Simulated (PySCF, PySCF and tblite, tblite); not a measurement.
# C3H11BNO2+: conformers and averaged spectra

Aim: find the conformers of C3H11BNO2+ (`COB(C[NH3+])OC`), weigh them, and average their properties.

Programs: PySCF 2.14.0 with density-fitted response routines of our own, and tblite 0.8.0. All values are computed, except where a source is named. Atoms count from 0 throughout.

## 1. The starting structure

18 atoms, charge 1, multiplicity 1; geometry from: UFF geometry.

Bonds of the start (Å): B2–C3 1.60, B2–O5 1.46, C0–H7 1.11, C0–H8 1.12, C0–H9 1.11, C0–O1 1.40, C3–H10 1.12, C3–H11 1.11, C3–N4 1.46, C6–H15 1.11, C6–H16 1.11, C6–H17 1.12, N4–H12 1.05, N4–H13 1.05, N4–H14 1.06, O1–B2 1.49, O5–C6 1.41.

## 2. GFN2-xTB relaxation, conformer 1

The job: settings as JSON, then the geometry in Å.

```
{"job": {"xc": "GFN2-xTB", "basis": "xTB", "kind": "relax"}, "charge": 1, "multiplicity": 1}
C     -0.314200     2.487200    -0.239300
O     -0.035100     1.265500    -0.868800
B      0.242000     0.251900     0.189400
C     -0.961400    -0.646200     0.735800
N     -1.564400    -1.453500    -0.315200
O      1.594800     0.080000     0.705100
C      2.268400    -0.863300    -0.095200
H     -0.503700     3.249700    -1.025200
H     -1.242500     2.425100     0.381700
H      0.531400     2.857500     0.374400
H     -0.566100    -1.328800     1.532800
H     -1.734500     0.001200     1.202600
H     -2.332900    -2.037100     0.092900
H     -0.843700    -2.084000    -0.754900
H     -1.976500    -0.818900    -1.053600
H      3.296300    -0.987000     0.311200
H      2.356700    -0.521000    -1.145600
H      1.776400    -1.871800    -0.039700
```

The run is started by

```bash
OMP_NUM_THREADS=1 python ens_run.py task.json out
```

One launch serves the whole session.

The program printed:

```text
step      E/eV     max force
  0    -649.77014    3.376
  1    -650.23075    1.857
  2    -650.35751    0.924
  3    -650.38642    0.623
  4    -650.42809    0.489
  5    -650.44686    0.447
  6    -650.51036    0.567
  7    -650.54915    0.613
  8    -650.61439    0.651
  9    -650.68175    0.753
 10    -650.77503    0.673
 11    -650.86246    0.693
 12    -650.94781    0.526
 13    -651.00932    0.491
 14    -651.04464    0.502
 15    -651.06877    0.638
 16    -651.10563    0.477
 17    -651.15266    0.403
 18    -651.18925    0.534
 19    -651.22565    0.565
 20    -651.27437    0.571
 21    -651.34555    0.675
 22    -651.42450    0.674
 23    -651.50168    0.521
 24    -651.52624    0.326
 25    -651.55239    0.355
 26    -651.58116    0.469
 27    -651.60682    0.457
 28    -651.62669    0.342
 29    -651.64479    0.366
 30    -651.66311    0.272
 31    -651.68159    0.406
 32    -651.69515    0.256
 33    -651.70501    0.351
 34    -651.71438    0.311
 35    -651.72715    0.244
 36    -651.73680    0.234
 37    -651.74228    0.131
 38    -651.74561    0.133
 39    -651.74887    0.149
 40    -651.75168    0.125
 41    -651.75327    0.073
 42    -651.75417    0.071
 43    -651.75516    0.075
 44    -651.75673    0.124
 45    -651.75892    0.128
 46    -651.76116    0.101
 47    -651.76302    0.107
 48    -651.76478    0.122
 49    -651.76705    0.160
 50    -651.76993    0.158
 51    -651.77263    0.127
 52    -651.77467    0.098
 53    -651.77659    0.117
 54    -651.77911    0.156
 55    -651.78260    0.170
 56    -651.78643    0.151
 57    -651.78974    0.118
 58    -651.79143    0.227
 59    -651.79365    0.090
 60    -651.79509    0.087
 61    -651.79712    0.070
 62    -651.79785    0.068
 63    -651.79932    0.081
 64    -651.80065    0.080
 65    -651.80196    0.074
 66    -651.80300    0.083
 67    -651.80376    0.084
 68    -651.80461    0.069
 69    -651.80550    0.064
 70    -651.80711    0.073
 71    -651.80857    0.096
 72    -651.81059    0.132
 73    -651.81301    0.148
 74    -651.81736    0.167
 75    -651.82403    0.169
 76    -651.83205    0.196
 77    -651.83657    0.257
 78    -651.84386    0.283
 79    -651.84839    0.210
 80    -651.85355    0.222
 81    -651.85909    0.157
 82    -651.86333    0.152
 83    -651.86798    0.170
 84    -651.87437    0.265
 85    -651.88367    0.285
 86    -651.90216    0.332
 87    -651.93247    0.448
 88    -651.94724    0.271
 89    -651.93911    0.655
 90    -651.96839    0.253
 91    -651.97554    0.170
 92    -651.98587    0.218
 93    -651.99010    0.247
 94    -651.99680    0.153
 95    -652.00121    0.176
 96    -652.00690    0.167
 97    -652.01298    0.182
 98    -652.01860    0.189
 99    -652.02220    0.130
100    -652.02437    0.161
101    -652.02607    0.112
102    -652.02782    0.100
103    -652.03073    0.083
104    -652.03142    0.074
105    -652.03219    0.073
106    -652.03276    0.073
107    -652.03337    0.060
108    -652.03408    0.053
109    -652.03472    0.065
110    -652.03560    0.079
111    -652.03674    0.091
112    -652.03832    0.089
113    -652.03987    0.114
114    -652.04131    0.143
115    -652.04274    0.120
116    -652.04417    0.085
117    -652.04517    0.079
118    -652.04606    0.057
119    -652.04640    0.054
120    -652.04657    0.026
121    -652.04657    0.026
122    -652.04663    0.021
123    -652.04677    0.029
124    -652.04682    0.027
125    -652.04689    0.017
126    -652.04695    0.020
127    -652.04703    0.024
128    -652.04709    0.028
129    -652.04716    0.022
130    -652.04722    0.027
131    -652.04730    0.027
132    -652.04739    0.032
133    -652.04750    0.033
134    -652.04760    0.023
135    -652.04771    0.035
136    -652.04783    0.032
137    -652.04792    0.022
138    -652.04798    0.017
139    -652.04801    0.016
140    -652.04805    0.016
141    -652.04808    0.016
142    -652.04810    0.014
143    -652.04812    0.013
144    -652.04814    0.013
145    -652.04816    0.013
146    -652.04818    0.011
147    -652.04819    0.009
148    -652.04820    0.010
149    -652.04821    0.010
150    -652.04822    0.007
151    -652.04823    0.005
152    -652.04823    0.005
153    -652.04824    0.006
154    -652.04824    0.006
155    -652.04825    0.005
156    -652.04825    0.006
157    -652.04826    0.007
158    -652.04826    0.008
159    -652.04827    0.008
160    -652.04828    0.008
161    -652.04829    0.009
162    -652.04830    0.009
163    -652.04831    0.009
164    -652.04833    0.010
165    -652.04835    0.009
166    -652.04836    0.010
167    -652.04838    0.012
168    -652.04840    0.011
169    -652.04843    0.012
170    -652.04846    0.013
171    -652.04851    0.017
172    -652.04854    0.013
173    -652.04856    0.009
174    -652.04858    0.010
175    -652.04859    0.010
176    -652.04860    0.009
177    -652.04861    0.007
178    -652.04862    0.006
179    -652.04863    0.007
180    -652.04864    0.009
181    -652.04865    0.009
182    -652.04866    0.009
183    -652.04867    0.006
184    -652.04868    0.008
185    -652.04869    0.008
186    -652.04870    0.007
187    -652.04870    0.008
188    -652.04871    0.008
189    -652.04872    0.008
190    -652.04874    0.008
191    -652.04875    0.007
192    -652.04875    0.006
193    -652.04876    0.007
194    -652.04877    0.006
195    -652.04877    0.005
196    -652.04878    0.005
197    -652.04879    0.009
198    -652.04880    0.012
199    -652.04882    0.012
200    -652.04884    0.010
201    -652.04885    0.006
202    -652.04886    0.006
203    -652.04886    0.006
204    -652.04887    0.004
205    -652.04887    0.004
206    -652.04887    0.004
207    -652.04887    0.005
208    -652.04888    0.005
209    -652.04888    0.006
210    -652.04889    0.008
211    -652.04890    0.008
212    -652.04891    0.009
213    -652.04892    0.008
214    -652.04893    0.007
215    -652.04894    0.008
216    -652.04895    0.006
217    -652.04896    0.006
218    -652.04896    0.005
219    -652.04897    0.005
220    -652.04897    0.004
```

The energy fell by 2.279 eV, and the atoms moved 1.09 Å (root mean square).

## 3. Shieldings, conformer 1: KT2/pcSseg-1 in chloroform

The job: settings as JSON, then the geometry in Å.

```
{"job": {"xc": "KT2", "basis": "pcSseg-1", "solvent": "chloroform", "kind": "nmr", "pop": true}, "charge": 1, "multiplicity": 1}
C     -0.353283     2.437491    -0.501536
O     -0.707933     1.073761    -0.284044
B      0.172217     0.088159     0.018097
C     -0.624830    -1.330850     0.214314
N     -2.057656    -1.080180    -0.139483
O      1.467059     0.307045     0.144522
C      2.499991    -0.604942     0.457876
H     -0.547965     2.681765    -1.545845
H     -0.978255     3.054256     0.143696
H      0.696995     2.601263    -0.272641
H     -0.224444    -2.130964    -0.404468
H     -0.561862    -1.664968     1.248652
H     -2.711003    -1.411858     0.574729
H     -2.306013    -1.500684    -1.038867
H     -2.106416    -0.038184    -0.232542
H      3.148239    -0.130096     1.194356
H      3.076222    -0.803480    -0.446926
H      2.110179    -1.541215     0.858453
```

The program printed:

```text
coarse grid: 14400 points
cycle   1  E = -356.2468825869  dE =  8.957e-01  |g| = 9.046e-01  |ddm| = 3.465e+00
cycle   2  E = -355.8539548634  dE =  3.929e-01  |g| = 1.672e+00  |ddm| = 1.970e+00
cycle   3  E = -356.3927839338  dE = -5.388e-01  |g| = 1.451e-01  |ddm| = 1.479e+00
cycle   4  E = -356.3968220719  dE = -4.038e-03  |g| = 5.540e-02  |ddm| = 1.361e-01
cycle   5  E = -356.3975678357  dE = -7.458e-04  |g| = 1.110e-02  |ddm| = 4.724e-02
cycle   6  E = -356.3975939042  dE = -2.607e-05  |g| = 2.913e-03  |ddm| = 9.294e-03
cycle   7  E = -356.3975959426  dE = -2.038e-06  |g| = 9.022e-04  |ddm| = 3.117e-03
final grid: 137336 points
cycle   8  E = -356.4582092048  dE = -2.927e-04  |g| = 1.472e-02  |ddm| = 4.385e-02
cycle   9  E = -356.4581439296  dE =  6.528e-05  |g| = 2.355e-02  |ddm| = 2.526e-02
cycle  10  E = -356.4582492009  dE = -1.053e-04  |g| = 3.402e-03  |ddm| = 1.609e-02
cycle  11  E = -356.4582514584  dE = -2.258e-06  |g| = 6.687e-04  |ddm| = 2.234e-03
cycle  12  E = -356.4582515299  dE = -7.146e-08  |g| = 3.424e-04  |ddm| = 5.643e-04
cycle  13  E = -356.4582515513  dE = -2.148e-08  |g| = 9.335e-05  |ddm| = 2.599e-04
cycle  14  E = -356.4582515530  dE = -1.655e-09  |g| = 2.194e-05  |ddm| = 8.528e-05
cycle  15  E = -356.4582515531  dE = -1.031e-10  |g| = 5.390e-06  |ddm| = 1.917e-05
converged SCF energy = -356.4582515531

GIAO shielding tensors (ppm)
atom      isotropic    diamagn.    paramagn.     s11        s22        s33       span
  0 C      129.594     244.167    -114.573     93.538    110.875    184.368     90.830
  1 O      226.605     401.735    -175.130    114.016    228.561    337.239    223.222
  2 B       79.807     200.285    -120.478     62.629     86.691     90.101     27.472
  3 C      154.755     259.599    -104.844    136.162    139.775    188.328     52.166
  4 N      220.242     318.820     -98.578    215.517    219.614    225.594     10.077
  5 O      220.755     398.588    -177.833     47.607    262.466    352.191    304.584
  6 C      128.108     245.541    -117.433     96.847    104.378    183.098     86.251
  7 H       27.571      28.277      -0.706     23.419     25.269     34.024     10.605
  8 H       27.568      28.090      -0.522     23.388     25.405     33.911     10.523
  9 H       26.736      29.659      -2.923     22.197     26.040     31.972      9.774
 10 H       28.546      32.719      -4.174     23.524     28.289     33.824     10.300
 11 H       28.572      32.645      -4.073     23.619     28.159     33.938     10.319
 12 H       26.842      26.155       0.687     19.691     22.746     38.089     18.397
 13 H       27.054      27.437      -0.384     20.470     22.816     37.875     17.405
 14 H       23.197      31.405      -8.208     12.416     21.323     35.853     23.437
 15 H       27.231      27.803      -0.572     23.308     25.076     33.309     10.001
 16 H       27.265      28.369      -1.103     23.501     24.850     33.445      9.944
 17 H       27.568      30.219      -2.651     23.181     26.741     32.782      9.601
```

Wall time 20 s (1 thread of Arm Neoverse V2, shared host); peak memory 0.72 GiB.

In short: HOMO -7.99 eV, LUMO -1.17 eV.

## 4. Single-point energy, conformer 1: PBE0/def2-SVP in chloroform

Changed since step 3:

```diff
@@ -1,2 +1,2 @@
-{"job": {"xc": "KT2", "basis": "pcSseg-1", "solvent": "chloroform", "kind": "nmr", "pop": true}, "charge": 1, "multiplicity": 1}
+{"job": {"xc": "PBE0", "basis": "def2-SVP", "solvent": "chloroform", "kind": "sp"}, "charge": 1, "multiplicity": 1}
 C     -0.353283     2.437491    -0.501536
```

The program printed:

```text
coarse grid: 14400 points
cycle   1  E = -350.1168963557  dE =  9.468e-01  |g| = 6.836e-01  |ddm| = 4.062e+00
cycle   2  E = -350.0343189038  dE =  8.258e-02  |g| = 9.659e-01  |ddm| = 1.276e+00
cycle   3  E = -350.2063784119  dE = -1.721e-01  |g| = 5.578e-02  |ddm| = 7.728e-01
cycle   4  E = -350.2069296312  dE = -5.512e-04  |g| = 2.152e-02  |ddm| = 5.596e-02
cycle   5  E = -350.2070380334  dE = -1.084e-04  |g| = 5.276e-03  |ddm| = 2.214e-02
cycle   6  E = -350.2070439000  dE = -5.867e-06  |g| = 1.199e-03  |ddm| = 4.372e-03
final grid: 137336 points
cycle   7  E = -350.2614818799  dE = -4.340e-05  |g| = 1.282e-02  |ddm| = 2.698e-02
cycle   8  E = -350.2614546863  dE =  2.719e-05  |g| = 1.779e-02  |ddm| = 2.038e-02
cycle   9  E = -350.2615149884  dE = -6.030e-05  |g| = 1.244e-03  |ddm| = 1.196e-02
cycle  10  E = -350.2615153375  dE = -3.491e-07  |g| = 1.656e-04  |ddm| = 1.170e-03
cycle  11  E = -350.2615153417  dE = -4.169e-09  |g| = 8.901e-05  |ddm| = 1.890e-04
cycle  12  E = -350.2615153431  dE = -1.416e-09  |g| = 3.050e-05  |ddm| = 8.542e-05
cycle  13  E = -350.2615153432  dE = -1.722e-10  |g| = 6.343e-06  |ddm| = 2.643e-05
converged SCF energy = -350.2615153432
```

Wall time 8.1 s (1 thread of Arm Neoverse V2, shared host); peak memory 0.62 GiB.

Key values: HOMO -9.33 eV, LUMO 0.14 eV.

(Part 1 of 2 ends here.)
